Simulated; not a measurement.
**YbSi (CsCl type): response to moved atoms and strain**

Aim: move atoms of YbSi (CsCl type) or strain its cell, and read the forces, the stress and the rise in energy. The start comes from a prototype table, not from a measured structure.

Program: an electronic-structure code. Level of theory: DFT PBE, scalar-relativistic, plane waves, PAW. These are calculated values, not measurements.

## 1. The system as given

The structure is cubic, space group Pm-3m (No. 221). The conventional cell has a = 3.496 Å, b = 3.496 Å, c = 3.496 Å, α = 90.00°, β = 90.00°, γ = 90.00°. Around Yb (site symmetry m-3m) lie 8 Si at 3.03 Å. Si (site symmetry m-3m) has 8 Yb at 3.03 Å in its first shell of neighbours.

Coordinates:

```cif
data_structure
_symmetry_space_group_name_H-M 'P 1'
_symmetry_Int_Tables_number 1
_cell_length_a 3.4959
_cell_length_b 3.4959
_cell_length_c 3.4959
_cell_angle_alpha 90.000
_cell_angle_beta 90.000
_cell_angle_gamma 90.000
_cell_volume 42.72
loop_
_atom_site_label
_atom_site_type_symbol
_atom_site_fract_x
_atom_site_fract_y
_atom_site_fract_z
_atom_site_occupancy
Yb1 Yb 0.00000 0.00000 0.00000 1
Si1 Si 0.50000 0.50000 0.50000 1
```

This cell comes from an earlier session at PBE: 21.362 Å³/atom at -0.01 GPa, on a 10×10×10 mesh.

The changes: atom 2 (Si) moved 0.02 Å along y; atom 1 (Yb) moved 0.08 Å along y; strain e6 = -0.02, atoms carried along; strain e6 = +0.02, atoms carried along; all atoms moved at random (σ = 0.03 Å), cell strained at random (1 %); all atoms moved at random (σ = 0.15 Å), cell strained at random (1 %).

## 2. Atom 2 (Si) moved 0.02 Å along y

input.yaml

```yaml
crystal:
  lattice:
    - [3.4958790962, 0.0, 0.0]
    - [0.0, 3.4958790962, 0.0]
    - [0.0, 0.0, 3.4958790962]
  atoms:
    - { symbol: Yb, position: [0.0, 0.0, 0.0] }
    - { symbol: Si, position: [0.5, 0.5057210217, 0.5] }
basis:
  ecutwfc: 420
  ecutrho_ratio: 4
kpoints:
  mp_grid: { grid: [10, 10, 10] }
hamiltonian:
  xc: pbe
scf:
  occupations: { method: gaussian, width: 0.05 }
output:
  forces: true
  stress: true
  eigenvalues: true
  write_density: true
  write_potential: true
  elf: true
  volumetric_format: npy
```

Command:

```sh
> dft run input.yaml --threads 2 --pin off --max-ram 2662MiB --backend cpu --events-out ev --progress --plain --runs-dir out
```

Log (excerpt; [...] marks lines left out):

```text
Warning: RAYON_NUM_THREADS=2 ignored (pool sized by the plan → 2); use --threads N
[...]
Pseudopotentials: kind: paw
Pseudopotential: Yb, paw, valence charge 24, recommended cutoff 420 eV (normal), Yb.paw
Pseudopotential: Si, paw, valence charge 4, recommended cutoff 420 eV (normal), Si.paw
Functional definition: PBE
[...]
Crystal: 2 atoms, lattice volume = 42.724 Å³
Basis set: ecut = 420 eV, 847 PW (Γ), exchange–correlation on 48×48×48 points (8 copies of the dense FFT grid, shifted against one another)
Bands: 18, of which v1, the nominal top of the filled ones, is band 14 counted from 1 (13 counted from 0)
Symmetry: 8 space group operations
Space group: P4mm (ITA 99), of the structure as read, at distance tolerance 3.5e-5 Å
k-points: 126 of 1000 (time reversal used)
[...]
SCF iter   1: F=—  HF=-14431.598368 eV  |F-HF|=—  |Δ(HF+E_count)|=         —  Δρ=9.27e-3  dr2=3.28e-2  ethr=1.77e-3  ⟨swp⟩=5.7  Hψ=12152  notcnv=0
[...]
SCF iter   7: F=-14431.594597 eV  HF=-14431.594597 eV  |F-HF|=2.59e-8  |Δ(HF+E_count)|=   6.92e-8  Δρ=7.57e-6  dr2=2.71e-8  ethr=3.57e-10  ⟨swp⟩=12.0  Hψ=21041  notcnv=0
[...]
SCF converged after 7 iterations
Free energy (F): -14431.594597 eV
[...]
E sigma→0 (E₀):  -14431.592694 eV
Entropy (-TS):   -0.003807 eV (-1.904 meV/atom)
Fermi energy:    12.473666 eV
[...]
--- Forces (eV/Å), atoms counted from 1 ---
  atom   1  Yb     0.00000000     0.06452389     0.00000000
  atom   2  Si     0.00000000    -0.06452030     0.00000000
[...]
--- Stress (GPa, compression-positive) ---
        0.002073      -0.000000       0.000000
        0.000000      -0.003561       0.000000
        0.000000       0.000000       0.002073
  P = ⅓ Tr σ = 0.0002 GPa (0.002 kbar)
--- Band table (eV; the first three rows and the last of 126) ---
  k-point 0: bands = ["-38.9306", "-11.1274", "-11.1274", "-11.1273", "2.7301", "11.8697", "11.8697", "11.8697", "11.9529", "11.9530", "11.9530", "11.9858", "12.5320", "12.5338", "14.4157", "14.4157", "14.4195", "18.1326"]
[...]
```

Wall time 7.6 s (2 threads of Arm Neoverse V1, shared host); peak memory 0.4 GiB.

Read off: volume 21.362 Å³/atom, pressure 0.00 GPa, metallic.

Forces on the atoms, as numbers:

```csv
atom,x (eV/Å),y (eV/Å),z (eV/Å)
Yb1,0.000,0.065,0.000
Si2,0.000,-0.065,0.000
```

Density in a lattice plane of the grid's cell (edges 3.50 and 3.50 Å, at 0.000 of the third edge), which holds Yb.

Ten even steps from ' ' (0.09 e/Å³) to '@' (40.94 e/Å³):
```
%%##++--..                              ..--++##
++==--::                                  ::--==
::::....                                  ....::
..                                              
                                                
                                                
                                                
                                                
                                                
                                                
                                                
                                                
                                                
                                                
                                                
..                                              
::::....                                  ....::
++==--::                                  ::--==
%%##++--..                              ..--++##
@@%%**--..                              ..--**%%
```
Columns run along the first of these edges and rows up along the second, over one cell in 24 and 20 even steps from the bottom left corner. Atoms in the plane (fractional): Yb at (0.00, 0.00).

ELF in the same plane.

Ten even steps from ' ' (0.07) to '@' (0.80):
```
%%%%@@@@@@%%++--                  --++%%@@@@@@%%
@@@@@@@@@@##==::                  ::==##@@@@@@@@
@@@@@@@@##++--..        ..        ..--++##@@@@@@
%%%%%%##++--..      ....::....      ..--++##%%%%
**++++==::..      ....::--::....      ..::==++++
--::::..        ..::::------::::..        ..::::
              ..::----======----::..            
            ..::--====++++++====--::..          
        ....::--====++++++++++====--::....      
      ....::----====++++++++++====----::....    
        ....::--====++++++++++====--::....      
            ..::--====++++++====--::..          
              ..::----======----::..            
--::::..        ..::::------::::..        ..::::
**++++==::..      ....::--::....      ..::==++++
%%%%%%##++--..      ....::....      ..--++##%%%%
@@@@@@@@##++--..        ..        ..--++##@@@@@@
@@@@@@@@@@##==::                  ::==##@@@@@@@@
%%%%@@@@@@%%++--                  --++%%@@@@@@%%
##%%@@@@@@%%**--..              ..--**%%@@@@@@%%
```
Columns run along the first of these edges and rows up along the second, over one cell in 24 and 20 even steps from the bottom left corner. Atoms in the plane (fractional): Yb at (0.00, 0.00).

Both are smooth fields of the valence electrons: close to the nuclei they are not physical.

The highest ELF values outside the cores: 0.79 in the shell around Si, 1.0 Å from Si.

ELF in the plane through atom 1 (Yb) and two of its nearest Si neighbours, 7.2 Å on a side, that atom in the middle and its first bond to the right.

Values, 10 rows by 13 columns:
```
0.32 0.10 0.56 0.63 0.18 0.21 0.70 0.76 0.71 0.76 0.38 0.09 0.55
0.33 0.37 0.79 0.74 0.57 0.17 0.77 0.40 0.43 0.72 0.41 0.29 0.80
0.34 0.10 0.44 0.52 0.12 0.21 0.65 0.77 0.77 0.74 0.39 0.08 0.39
0.65 0.69 0.48 0.23 0.10 0.08 0.12 0.13 0.30 0.46 0.64 0.70 0.53
0.66 0.40 0.70 0.61 0.11 0.69 0.79 0.69 0.11 0.63 0.68 0.40 0.66
0.64 0.40 0.69 0.62 0.11 0.69 0.79 0.69 0.11 0.63 0.68 0.40 0.66
0.55 0.71 0.65 0.46 0.29 0.12 0.12 0.08 0.11 0.25 0.50 0.70 0.65
0.39 0.09 0.39 0.75 0.77 0.77 0.63 0.19 0.12 0.52 0.44 0.10 0.35
0.80 0.29 0.43 0.71 0.44 0.41 0.76 0.16 0.57 0.74 0.79 0.37 0.35
0.55 0.09 0.40 0.77 0.69 0.76 0.70 0.20 0.18 0.63 0.56 0.10 0.34
```
Atoms in the plane (Å from the middle): Si (3.0, 0.0), Yb (2.0, -2.8), Si (-1.0, -2.9), Si (1.0, 2.8), Yb (0.0, 0.0), Si (-3.0, 0.0), Yb (-2.0, 2.8).

## 3. Atom 1 (Yb) moved 0.08 Å along y

input.yaml

```yaml
crystal:
  lattice:
    - [3.4958790962, 0.0, 0.0]
    - [0.0, 3.4958790962, 0.0]
    - [0.0, 0.0, 3.4958790962]
  atoms:
    - { symbol: Yb, position: [0.0, 0.0228840866, 0.0] }
    - { symbol: Si, position: [0.5, 0.5, 0.5] }
basis:
  ecutwfc: 420
  ecutrho_ratio: 4
kpoints:
  mp_grid: { grid: [10, 10, 10] }
hamiltonian:
  xc: pbe
scf:
  occupations: { method: gaussian, width: 0.05 }
output:
  forces: true
  stress: true
  eigenvalues: true
```

Command:

```sh
> dft run input.yaml --threads 2 --pin off --max-ram 2662MiB --backend cpu --events-out ev --progress --plain --runs-dir out
```

Log (excerpt; [...] marks lines left out):

```text
Warning: RAYON_NUM_THREADS=2 ignored (pool sized by the plan → 2); use --threads N
[...]
Pseudopotentials: kind: paw
Pseudopotential: Yb, paw, valence charge 24, recommended cutoff 420 eV (normal), Yb.paw
Pseudopotential: Si, paw, valence charge 4, recommended cutoff 420 eV (normal), Si.paw
Functional definition: PBE
[...]
Crystal: 2 atoms, lattice volume = 42.724 Å³
Basis set: ecut = 420 eV, 847 PW (Γ), exchange–correlation on 48×48×48 points (8 copies of the dense FFT grid, shifted against one another)
Bands: 18, of which v1, the nominal top of the filled ones, is band 14 counted from 1 (13 counted from 0)
Symmetry: 8 space group operations
Space group: P4mm (ITA 99), of the structure as read, at distance tolerance 3.5e-5 Å
k-points: 126 of 1000 (time reversal used)
[...]
SCF iter   1: F=—  HF=-14431.588557 eV  |F-HF|=—  |Δ(HF+E_count)|=         —  Δρ=9.09e-3  dr2=3.15e-2  ethr=1.77e-3  ⟨swp⟩=5.7  Hψ=12220  notcnv=0
[...]
SCF iter   7: F=-14431.584918 eV  HF=-14431.584918 eV  |F-HF|=2.35e-8  |Δ(HF+E_count)|=   5.99e-8  Δρ=7.88e-6  dr2=2.87e-8  ethr=3.57e-10  ⟨swp⟩=7.7  Hψ=13038  notcnv=0
[...]
SCF converged after 7 iterations
Free energy (F): -14431.584918 eV
[...]
E sigma→0 (E₀):  -14431.583041 eV
Entropy (-TS):   -0.003753 eV (-1.877 meV/atom)
Fermi energy:    12.470248 eV
[...]
--- Forces (eV/Å), atoms counted from 1 ---
  atom   1  Yb     0.00000000    -0.25812302     0.00000000
  atom   2  Si    -0.00000000     0.25811026     0.00000000
[...]
--- Stress (GPa, compression-positive) ---
        0.137337      -0.000000       0.000000
        0.000000       0.048180       0.000000
        0.000000       0.000000       0.137337
  P = ⅓ Tr σ = 0.1076 GPa (1.076 kbar)
--- Band table (eV; the first three rows and the last of 126) ---
  k-point 0: bands = ["-38.9328", "-11.1298", "-11.1298", "-11.1292", "2.7300", "11.8637", "11.8650", "11.8650", "11.9478", "11.9484", "11.9484", "11.9810", "12.5008", "12.5289", "14.4100", "14.4100", "14.4697", "18.1247"]
[...]
```

It took 5.2 s on 2 threads of Arm Neoverse V1, shared host; peak memory 0.39 GiB.

Result: volume 21.362 Å³/atom, pressure 0.11 GPa, metallic.

Forces on the atoms, as numbers:

```
atom  x (eV/Å)  y (eV/Å)  z (eV/Å)
 Yb1     0.000    -0.258     0.000
 Si2     0.000     0.258     0.000
```

(Continued in part 2 of 2.)
